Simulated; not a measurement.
# Os3I: one candidate structure, part 2 of 2

Where does Os3I go from the start given, A15 type (Pm-3n, No. 223)?

DFT PBE, scalar-relativistic, plane waves, PAW. The steps go on from the part before.

## 4. The relaxation

input.yaml reads:

```yaml
crystal:
  lattice:
    - [5.1512414023, 0.0, 0.0]
    - [0.0, 5.1512414023, 0.0]
    - [0.0, 0.0, 5.1512414023]
  atoms:
    - { symbol: Os, position: [0.0, 0.5, 0.25] }
    - { symbol: Os, position: [0.0, 0.5, 0.75] }
    - { symbol: Os, position: [0.25, 0.0, 0.5] }
    - { symbol: Os, position: [0.75, 0.0, 0.5] }
    - { symbol: Os, position: [0.5, 0.75, 0.0] }
    - { symbol: Os, position: [0.5, 0.25, 0.0] }
    - { symbol: I, position: [0.0, 0.0, 0.0] }
    - { symbol: I, position: [0.5, 0.5, 0.5] }
basis:
  ecutwfc: 420
kpoints:
  mp_grid: { grid: [8, 8, 8] }
hamiltonian:
  xc: pbe
scf:
  occupations: { method: gaussian, width: 0.1 }
output:
  forces: true
  stress: true
  eigenvalues: true
relax:
  adjacent_minimum: "off"
  f_tol: 0.01
  max_steps: 80
  cell: { stress_tol: 0.05 }
```

Started as:

```bash
dft run input.yaml --threads 1 --pin off --max-ram 2560MiB --backend cpu --events-out ev --progress --plain --runs-dir out
```

Output:

```text
Warning: RAYON_NUM_THREADS=1 ignored (pool sized by the plan → 1); use --threads N
Engine: dft, aarch64-unknown-linux-gnu
Pseudopotentials: kind: paw
Pseudopotential: Os, paw, valence charge 16, recommended cutoff 420 eV (normal), Os.paw
Pseudopotential: I, paw, valence charge 17, recommended cutoff 420 eV (normal), I.paw
Functional definition: PBE
  parameter kappa = 0.804
  parameter beta = 0.06672455060314922
  exchange = pbe_x(kappa = kappa, mu = beta*pi^2/3)
  correlation = pbe_c(beta = beta)
Crystal: 8 atoms, lattice volume = 136.690 Å³
Basis set: ecut = 420 eV, 2721 PW (Γ), exchange–correlation on 72×72×72 points (8 copies of the dense FFT grid, shifted against one another)
Bands: 78, of which v1, the nominal top of the filled ones, is band 65 counted from 1 (64 counted from 0)
Symmetry: 48 space group operations
Space group: Pm-3n (ITA 223), of the structure as read, at distance tolerance 5.2e-5 Å
k-points: 35 of 512
Non-local potential: Os, projectors of the file, l = 0: 3, l = 1: 2, l = 2: 2, l = 3: 1
Non-local potential: I, projectors of the file, l = 0: 2, l = 1: 2, l = 2: 2, l = 3: 2
PAW form: soft (Blöchl's): semilocal exchange-correlation on the pseudo side does not see the compensation charge
PAW one-centre angular grid: Os, 590 points (default); XC on 64 Gauss nodes
PAW one-centre angular grid: I, 590 points (default); XC on 64 Gauss nodes
Initial density: superposition of atomic densities (neutral atoms: chi_scale 0, normalization atom), corrected by the library's trained network
Initial wavefunctions: pseudopotential atomic-orbital guess
Functional: x = pbe(κ = 0.804, μ = 0.2195149727645171), c = pbe(β = 0.06672455060314922)
SCF iter   1: F=—  HF=-83317.107464 eV  |F-HF|=—  |Δ(HF+E_count)|=         —  Δρ=1.05e-2  dr2=1.81e-1  ethr=1.77e-3  ⟨swp⟩=5.9  Hψ=9734  notcnv=0
preconditioner: auto → Kerker (q_TF=auto, 2.706 Å⁻¹)  [metal: Δε(μ)=0.003 eV  Ē_g=6.212 eV  σ=0.100 eV  W_gap=0.02  n_scr=32 (ndim 8)  ℏωp=25.0 eV  f_vac=0.000  D(μ)=14.00/eV (n_scr^D=178)]
SCF iter   2: F=—  HF=-83317.077683 eV  |F-HF|=—  |Δ(HF+E_count)|=   2.98e-2  Δρ=6.03e-3  dr2=6.45e-2  ethr=1.39e-4  ⟨swp⟩=1.0  Hψ=3150  notcnv=0  defer=2
SCF iter   3: F=—  HF=-83317.064088 eV  |F-HF|=—  |Δ(HF+E_count)|=   1.36e-2  Δρ=9.66e-4  dr2=2.76e-3  ethr=4.96e-5  ⟨swp⟩=2.0  Hψ=3600  notcnv=0  defer=2
SCF iter   4: F=—  HF=-83317.063314 eV  |F-HF|=—  |Δ(HF+E_count)|=   7.74e-4  Δρ=2.88e-4  dr2=1.32e-4  ethr=2.12e-6  ⟨swp⟩=2.0  Hψ=3687  notcnv=0  defer=2
SCF iter   5: F=—  HF=-83317.063260 eV  |F-HF|=—  |Δ(HF+E_count)|=   5.41e-5  Δρ=6.17e-5  dr2=5.09e-6  ethr=1.01e-7  ⟨swp⟩=2.0  Hψ=4661  notcnv=0  defer=2
SCF iter   6: F=—  HF=-83317.063112 eV  |F-HF|=—  |Δ(HF+E_count)|=   1.48e-4  Δρ=1.53e-5  dr2=2.49e-7  ethr=3.92e-9  ⟨swp⟩=2.0  Hψ=4692  notcnv=0  defer=6
SCF iter   7: F=-83317.063112 eV  HF=-83317.063112 eV  |F-HF|=2.47e-9  |Δ(HF+E_count)|=   2.55e-8  Δρ=3.04e-6  dr2=9.82e-9  ethr=7.69e-11  ⟨swp⟩=9.1  Hψ=10265  notcnv=0
SCF 1 converged in 7 iterations: F = -83317.063112 eV  dr2 = 9.82e-9
relax step   1: F+E_penalty+E_count = -83317.06311160 eV  Δ(F+E_penalty+E_count) = +0.000e0 eV  max|allowed force component| = 4.279e-17 eV/Å  Δτ_max = 0.0000 Å  P = +0.452 GPa  Ω = 136.690 Å³  (7 SCF iters, dr2 threshold 1.00e-7 eV, accepted)
Crystal: 8 atoms, lattice volume = 137.782 Å³
Initial density: handed on by an earlier stage of this run
Initial wavefunctions: those handed on with the density
iter 1 solved again at ethr=1.60e-6 eV; its pass at ethr=3.10e-3 eV (dr2=2.08e-3 eV) is discarded
SCF iter   1: F=—  HF=-83317.060728 eV  |F-HF|=—  |Δ(HF+E_count)|=         —  Δρ=7.00e-4  dr2=1.68e-3  ethr=1.60e-6  ⟨swp⟩=2.0  Hψ=10964  notcnv=0
preconditioner: auto → Kerker (q_TF=auto, 2.702 Å⁻¹)  [metal: Δε(μ)=0.005 eV  Ē_g=6.145 eV  σ=0.100 eV  W_gap=0.03  n_scr=32 (ndim 8)  ℏωp=24.9 eV  f_vac=0.000  D(μ)=14.19/eV (n_scr^D=178)]
SCF iter   2: F=—  HF=-83317.060474 eV  |F-HF|=—  |Δ(HF+E_count)|=   2.54e-4  Δρ=4.31e-4  dr2=6.84e-4  ethr=1.29e-6  ⟨swp⟩=1.0  Hψ=2730  notcnv=0
SCF iter   3: F=—  HF=-83317.060291 eV  |F-HF|=—  |Δ(HF+E_count)|=   1.83e-4  Δρ=8.15e-5  dr2=1.32e-5  ethr=5.27e-7  ⟨swp⟩=2.0  Hψ=3712  notcnv=0
SCF iter   4: F=—  HF=-83317.060128 eV  |F-HF|=—  |Δ(HF+E_count)|=   1.63e-4  Δρ=1.63e-5  dr2=3.78e-7  ethr=3.92e-10  ⟨swp⟩=4.3  Hψ=12176  notcnv=0
iter 5 did not close the SCF: its close was put off for the readings that it lacked (scf_convergence_deferred on its scf_iter line)
SCF iter   5: F=-83317.060128 eV  HF=-83317.060128 eV  |F-HF|=1.38e-8  |Δ(HF+E_count)|=   1.24e-7  Δρ=5.24e-6  dr2=3.79e-8  ethr=2.90e-10  ⟨swp⟩=2.0  Hψ=4397  notcnv=0
SCF iter   6: F=-83317.060128 eV  HF=-83317.060128 eV  |F-HF|=9.17e-10  |Δ(HF+E_count)|=   7.92e-9  Δρ=1.11e-6  dr2=1.93e-9  ethr=2.92e-11  ⟨swp⟩=2.0  Hψ=7657  notcnv=0
SCF 2 converged in 6 iterations: F = -83317.060128 eV  dr2 = 1.93e-9
relax step   2: F+E_penalty+E_count = -83317.06012817 eV  Δ(F+E_penalty+E_count) = +2.983e-3 eV  max|allowed force component| = 4.799e-17 eV/Å  Δτ_max = 0.0000 Å  P = -1.197 GPa  Ω = 137.782 Å³  energy of the carried Pulay correction = -4.041e-4 eV  (6 SCF iters, dr2 threshold 5.10e-7 eV, rejected (line search))
Crystal: 8 atoms, lattice volume = 136.987 Å³
iter 1 solved again at ethr=7.65e-7 eV; its pass at ethr=3.10e-3 eV (dr2=9.94e-4 eV) is discarded
SCF iter   1: F=—  HF=-83317.063804 eV  |F-HF|=—  |Δ(HF+E_count)|=         —  Δρ=5.07e-4  dr2=8.72e-4  ethr=7.65e-7  ⟨swp⟩=2.0  Hψ=10781  notcnv=0
preconditioner: auto → Kerker (q_TF=auto, 2.705 Å⁻¹)  [metal: Δε(μ)=0.002 eV  Ē_g=6.184 eV  σ=0.100 eV  W_gap=0.01  n_scr=32 (ndim 8)  ℏωp=25.0 eV  f_vac=0.000  D(μ)=14.25/eV (n_scr^D=178)]
SCF iter   2: F=—  HF=-83317.063671 eV  |F-HF|=—  |Δ(HF+E_count)|=   1.33e-4  Δρ=3.13e-4  dr2=3.57e-4  ethr=6.70e-7  ⟨swp⟩=1.0  Hψ=2730  notcnv=0
SCF iter   3: F=—  HF=-83317.063575 eV  |F-HF|=—  |Δ(HF+E_count)|=   9.59e-5  Δρ=5.81e-5  dr2=6.51e-6  ethr=2.74e-7  ⟨swp⟩=2.0  Hψ=3710  notcnv=0
SCF iter   4: F=—  HF=-83317.063415 eV  |F-HF|=—  |Δ(HF+E_count)|=   1.60e-4  Δρ=1.10e-5  dr2=1.88e-7  ethr=5.00e-9  ⟨swp⟩=2.0  Hψ=3822  notcnv=0
SCF iter   5: F=—  HF=-83317.063415 eV  |F-HF|=—  |Δ(HF+E_count)|=   5.48e-8  Δρ=3.62e-6  dr2=1.78e-8  ethr=1.45e-10  ⟨swp⟩=2.1  Hψ=4449  notcnv=0
SCF iter   6: F=—  HF=-83317.063415 eV  |F-HF|=—  |Δ(HF+E_count)|=   3.77e-9  Δρ=8.23e-7  dr2=1.22e-9  ethr=1.37e-11  ⟨swp⟩=2.0  Hψ=3691  notcnv=0
SCF iter   7: F=-83317.063415 eV  HF=-83317.063415 eV  |F-HF|=5.82e-11  |Δ(HF+E_count)|=  1.75e-10  Δρ=1.54e-7  dr2=3.66e-11  ethr=1.00e-12  ⟨swp⟩=3.8  Hψ=11423  notcnv=0
SCF 3 converged in 7 iterations: F = -83317.063415 eV  dr2 = 3.66e-11
relax step   3: F+E_penalty+E_count = -83317.06341536 eV  Δ(F+E_penalty+E_count) = -3.038e-4 eV  max|allowed force component| = 1.034e-16 eV/Å  Δτ_max = 0.0000 Å  P = -0.004 GPa  Ω = 136.987 Å³  energy of the carried Pulay correction = -1.104e-4 eV  (7 SCF iters, accepted)
Initial wavefunctions: pseudopotential atomic-orbital guess (no wavefunctions were taken with the density)
iter 1 solved again at ethr=3.83e-8 eV; its pass at ethr=3.10e-3 eV (dr2=4.97e-5 eV) is discarded
SCF iter   1: F=—  HF=-83317.063668 eV  |F-HF|=—  |Δ(HF+E_count)|=         —  Δρ=4.31e-6  dr2=3.97e-9  ethr=3.83e-8  ⟨swp⟩=3.0  Hψ=17002  notcnv=0
eigensolver tolerance schedule: the retry pair's looser diagonalisation over-reported the residual by 12538.43 of it (diagonalisation noise at 0.18 of the residual, at the tolerance the schedule requests for it); recorded, not acted on — ethr = c·dr2/N_el stays at c = 1.0e-1
preconditioner: auto → Kerker (q_TF=auto, 2.705 Å⁻¹)  [metal: Δε(μ)=0.002 eV  Ē_g=6.185 eV  σ=0.100 eV  W_gap=0.01  n_scr=32 (ndim 8)  ℏωp=25.0 eV  f_vac=0.000  D(μ)=14.23/eV (n_scr^D=178)]
SCF iter   2: F=—  HF=-83317.063503 eV  |F-HF|=—  |Δ(HF+E_count)|=   1.65e-4  Δρ=2.05e-6  dr2=9.10e-10  ethr=3.05e-12  ⟨swp⟩=3.0  Hψ=6720  notcnv=0
iter 3 did not close the SCF: its close was put off for the readings that it lacked (scf_convergence_deferred on its scf_iter line)
SCF iter   3: F=-83317.063503 eV  HF=-83317.063503 eV  |F-HF|=5.82e-11  |Δ(HF+E_count)|=  4.37e-11  Δρ=3.80e-7  dr2=5.31e-11  ethr=1.00e-12  ⟨swp⟩=2.0  Hψ=3996  notcnv=0
iter 4 did not close the SCF: its close was put off for the readings that it lacked (scf_convergence_deferred on its scf_iter line)
SCF iter   4: F=-83317.063503 eV  HF=-83317.063503 eV  |F-HF|=1.46e-11  |Δ(HF+E_count)|=    0.00e0  Δρ=1.48e-7  dr2=8.33e-12  ethr=1.00e-12  ⟨swp⟩=1.0  Hψ=2730  notcnv=0
iter 5 did not close the SCF: its close was put off for the readings that it lacked (scf_convergence_deferred on its scf_iter line)
SCF iter   5: F=-83317.063503 eV  HF=-83317.063503 eV  |F-HF|=2.91e-11  |Δ(HF+E_count)|=    0.00e0  Δρ=3.74e-8  dr2=9.45e-13  ethr=1.00e-12  ⟨swp⟩=1.0  Hψ=2730  notcnv=0
iter 6 did not close the SCF: its close was put off for the readings that it lacked (scf_convergence_deferred on its scf_iter line)
SCF iter   6: F=-83317.063503 eV  HF=-83317.063503 eV  |F-HF|=1.46e-11  |Δ(HF+E_count)|=  2.91e-11  Δρ=1.15e-8  dr2=6.69e-14  ethr=1.00e-12  ⟨swp⟩=1.0  Hψ=2730  notcnv=0
SCF iter   7: F=-83317.063503 eV  HF=-83317.063503 eV  |F-HF|=0.00e0  |Δ(HF+E_count)|=  4.37e-11  Δρ=2.36e-9  dr2=2.29e-15  ethr=1.00e-12  ⟨swp⟩=1.6  Hψ=6095  notcnv=0
SCF 4 converged in 7 iterations: F = -83317.063503 eV  dr2 = 2.29e-15
relax step   4: F+E_penalty+E_count = -83317.06350309 eV  Δ(F+E_penalty+E_count) = -8.773e-5 eV  max|allowed force component| = 1.013e-16 eV/Å  Δτ_max = 0.0000 Å  P = -0.005 GPa  Ω = 136.987 Å³  stress off target by 5.06e-3 GPa  SCF on the basis re-selected at this cell (its energy is not comparable with the rows above)  (7 SCF iters)
basis re-selected at this cell: Δ(F+E_penalty+E_count) = -8.773e-5 eV, ΔP = -0.001 GPa vs the last step (what re-selecting the basis moved, of the pressure what is left beyond the Pulay correction that the steps carried, after the strain that the cell walked since its last selection, with what the two solves' SCF thresholds leave and, on support functions, any second-order correction that the steps lacked; it is no measure of the basis error at this ecutwfc). This SCF's stress stands 5.06e-3 GPa from its target on what of the cell is left free (relax.cell.stress_tol is 5.00e-2 GPa) and its largest allowed force component is 1.01e-16 eV/Å (relax.f_tol is 1.00e-2 eV/Å): within both
SCF converged after 7 iterations
Free energy (F): -83317.063503 eV
Harris-Foulkes:  -83317.063503 eV  (|F-HF|=0.00e0)
Internal energy: -83316.992350 eV  (E = F + TS)
E sigma→0 (E₀):  -83317.027927 eV
Entropy (-TS):   -0.071153 eV (-8.894 meV/atom)
Fermi energy:    21.311051 eV
--- Per-component energies (eV) ---
  E_band       = -1131.040044
  E_kinetic    = 3772.518845
  E_local      = -7986.070680  (includes V_loc(G=0)·N_el)
  E_nonlocal   = -200.027868
  E_hartree    = 3661.118393
  E_xc         = -1856.654060
  E_vxc        = -1961.434182  (∫ρ·V_xc dr)
  E_paw        = -63696.886331  (= ΣΔE_a)
  E_vpaw       = -2078.262472  (= ΣTr[D̂ρ^β])
  E_aug_tail   = -0.000475  (compensation charges beyond the density's cutoff)
  E_ewald      = -17010.990175
  E_smearing   = -0.071153  (= −TS)
  E_closure    = -0.000000  (closes the sum)
  Σ components = -83317.063503   (vs F -83317.063503, Δ=0.00e0)
--- Forces (eV/Å), atoms counted from 1 ---
  atom   1  Os    -0.00000000     0.00000000     0.00000000
  atom   2  Os     0.00000000    -0.00000000    -0.00000000
  atom   3  Os    -0.00000000     0.00000000    -0.00000000
  atom   4  Os     0.00000000    -0.00000000     0.00000000
  atom   5  Os     0.00000000     0.00000000    -0.00000000
  atom   6  Os    -0.00000000    -0.00000000     0.00000000
  atom   7  I      0.00000000    -0.00000000     0.00000000
  atom   8  I      0.00000000     0.00000000    -0.00000000
  max |Σ_I F_I| component: 2.89e-17 eV/Å
--- Stress (GPa, compression-positive) ---
       -0.005061      -0.000000       0.000000
       -0.000000      -0.005061       0.000000
        0.000000       0.000000      -0.005061
  P = ⅓ Tr σ = -0.0051 GPa (-0.051 kbar)
--- Band table (eV; the first three rows and the last of 35) ---
  k-point 0: bands = ["-64.7780", "-64.7670", "-64.7670", "-64.7075", "-64.7075", "-64.7075", "-26.5562", "-26.5562", "-26.5562", "-26.5547", "-26.5547", "-26.5547", "-26.5536", "-26.5536", "-26.5497", "-26.5497", "-24.7717", "-24.7717", "-24.7198", "-24.2787", "-24.2787", "-24.2787", "-24.1362", "-24.1362", "-24.1362", "-24.1244", "-24.1244", "-24.1244", "-24.0846", "-24.0846", "-24.0846", "-23.8548", "-23.8548", "-23.8548", "4.8191", "5.5650", "13.5913", "13.5913", "13.5913", "14.0024", "14.0024", "14.0024", "15.1478", "15.1478", "15.3537", "16.7212", "16.7212", "16.7212", "17.5275", "18.0178", "18.1092", "18.1092", "18.1092", "18.4788", "18.4788", "20.5921", "20.5921", "20.5921", "21.1200", "21.1200", "21.1267", "21.6253", "21.6253", "21.8413", "21.8413", "21.8413", "21.9280", "21.9280", "21.9280", "22.5381", "22.5381", "22.5381", "22.5401", "22.5401", "22.5401", "25.9610", "25.9610", "27.5233"]
  k-point 1: bands = ["-64.7770", "-64.7673", "-64.7653", "-64.7099", "-64.7075", "-64.7075", "-26.5561", "-26.5560", "-26.5560", "-26.5548", "-26.5546", "-26.5546", "-26.5535", "-26.5534", "-26.5499", "-26.5499", "-24.7710", "-24.7562", "-24.7048", "-24.2772", "-24.2772", "-24.2725", "-24.1444", "-24.1444", "-24.1410", "-24.1229", "-24.1157", "-24.1157", "-24.0869", "-24.0869", "-24.0861", "-23.8907", "-23.8548", "-23.8548", "4.8650", "5.5556", "13.4813", "13.6199", "13.6199", "13.6353", "14.0308", "14.0308", "15.1895", "15.3650", "15.6682", "16.6896", "16.7515", "16.7515", "17.5599", "18.0755", "18.0755", "18.1040", "18.1939", "18.5092", "18.5438", "20.2812", "20.5386", "20.5386", "20.9318", "21.0046", "21.2671", "21.4293", "21.5141", "21.6794", "21.6794", "21.7888", "21.7888", "22.0037", "22.0046", "22.5001", "22.5001", "22.6729", "22.6828", "22.6828", "22.7950", "25.4654", "26.2461", "27.0668"]
  k-point 2: bands = ["-64.7750", "-64.7681", "-64.7597", "-64.7167", "-64.7075", "-64.7075", "-26.5559", "-26.5557", "-26.5557", "-26.5549", "-26.5542", "-26.5542", "-26.5532", "-26.5530", "-26.5505", "-26.5503", "-24.7690", "-24.7490", "-24.6239", "-24.2736", "-24.2736", "-24.2551", "-24.1550", "-24.1535", "-24.1535", "-24.1186", "-24.1060", "-24.1060", "-24.0922", "-24.0922", "-24.0904", "-23.9920", "-23.8548", "-23.8548", "4.9896", "5.5211", "13.0942", "13.1728", "13.6716", "13.6716", "14.1287", "14.1287", "15.4038", "15.8927", "16.1114", "16.6820", "16.8397", "16.8397", "17.6504", "17.9326", "17.9326", "18.0800", "18.3142", "18.4953", "19.0627", "19.5411", "20.4327", "20.4327", "20.7220", "20.9002", "21.1880", "21.2001", "21.3132", "21.3408", "21.3408", "21.6596", "21.6596", "22.1170", "22.1696", "22.3836", "22.3836", "22.8510", "22.8510", "23.0978", "23.1035", "24.8426", "26.0429", "26.3595"]
  k-point 34: bands = ["-64.7391", "-64.7391", "-64.7391", "-64.7391", "-64.7391", "-64.7391", "-26.5536", "-26.5536", "-26.5536", "-26.5536", "-26.5536", "-26.5536", "-26.5526", "-26.5526", "-26.5526", "-26.5526", "-24.3274", "-24.3274", "-24.3274", "-24.3274", "-24.3274", "-24.3274", "-24.2444", "-24.2444", "-24.1459", "-24.1459", "-24.1459", "-24.1459", "-24.1459", "-24.1459", "-24.1132", "-24.1132", "-24.1132", "-24.1132", "5.5821", "5.5821", "13.4552", "13.4552", "13.4552", "13.4552", "13.4552", "13.4552", "17.1284", "17.1284", "17.1284", "17.1284", "17.1284", "17.1284", "18.3719", "18.3719", "18.3719", "18.3719", "18.3719", "18.3719", "18.4340", "18.4340", "18.4340", "18.4340", "20.6374", "20.6374", "20.6374", "20.6374", "20.6374", "20.6374", "21.0208", "21.0208", "21.1680", "21.1680", "21.1680", "21.1680", "21.1680", "21.1680", "25.4239", "25.4239", "25.6720", "25.6720", "25.6720", "25.6720"]
--- Relaxed structure (3 steps of the walk, 2 accepted, 1 SCFs on fresh bases) ---
  F+E_penalty+E_count = -83317.06350309 eV   max|allowed force component| = 1.013e-16 eV/Å   (the final SCF, on the basis selected at the relaxed cell)
  cell:  # Å, volume = 136.9871 Å³
    - [5.1549750639032315, 1.925929944387236e-34, 0.0]
    - [1.925929944387236e-34, 5.1549750639032315, 6.419766481290786e-35]
    - [0.0, 6.419766481290786e-35, 5.1549750639032315]
  atoms:
    - { symbol: Os, position: [-1.4215109661629968e-35, 0.5, 0.25] }
    - { symbol: Os, position: [-1.1099469187848058e-35, 0.5, 0.75] }
    - { symbol: Os, position: [0.25, 4.989892946291339e-36, 0.5] }
    - { symbol: Os, position: [0.75, -1.9935230843963946e-35, 0.5] }
    - { symbol: Os, position: [0.5, 0.75, 2.920912944170538e-37] }
    - { symbol: Os, position: [0.5, 0.25, 2.9209129441705447e-37] }
    - { symbol: I, position: [-5.647098358729713e-36, -2.6044807085520654e-36, -4.868188240284234e-37] }
    - { symbol: I, position: [0.5, 0.5, 0.5] }
```

It took 1.9 min on 1 thread of Arm Neoverse V1, shared host; peak memory 0.57 GiB.

Relaxation path:

```csv
step,E - E(step 1) (eV/cell),largest force component (eV/Å),pressure (GPa),volume (Å³)
1,0.0000,0.0000,0.45,136.69
2,0.0030,0.0000,-1.20,137.78
3,-0.0003,0.0000,0.00,136.99
4,-0.0004,0.0000,-0.01,136.99
```

Step 1 is the start. Step 4 repeats the geometry before it on a plane-wave basis chosen anew for that cell, so its energy need not be comparable with the rows above. Step 2 was tried and not accepted.

|  | before | after | change |
| --- | --- | --- | --- |
| a (Å) | 5.151 | 5.155 | +0.1 % |
| b (Å) | 5.151 | 5.155 | +0.1 % |
| c (Å) | 5.151 | 5.155 | +0.1 % |
| volume (Å³/atom) | 17.09 | 17.12 | +0.2 % |
| shortest distance (Å) | 2.576 | 2.577 | +0.1 % |
| space group (0.01 Å) | Pm-3n | Pm-3n | same |

Forces and stress were held to the start's 48 operations: a distortion of lower symmetry was not tested.

## 5. Results

This closing draws on all 2 parts. Changes of volume or cell count from the first structure of part 1.

Formation energies count from the elements, computed with the same settings in runs not shown here.

```
                          quantity                                                                      value
                              cell  a = 5.155 Å, b = 5.155 Å, c = 5.155 Å, α = 90.00°, β = 90.00°, γ = 90.00°
                       space group                                                            Pm-3n (No. 223)
                            volume                                                              17.12 Å³/atom
                   gap on the mesh                                                               none (metal)
formation energy from the elements                                                             +2.009 eV/atom
```

In words: The space group stayed Pm-3n, and from the first guess the volume went from 21.36 to 17.12 Å³/atom. The formation energy of +2.01 eV/atom is positive, so the elements lie lower than this structure; another structure of the compound can lie lower. Spin-orbit coupling is left out for I, Os.
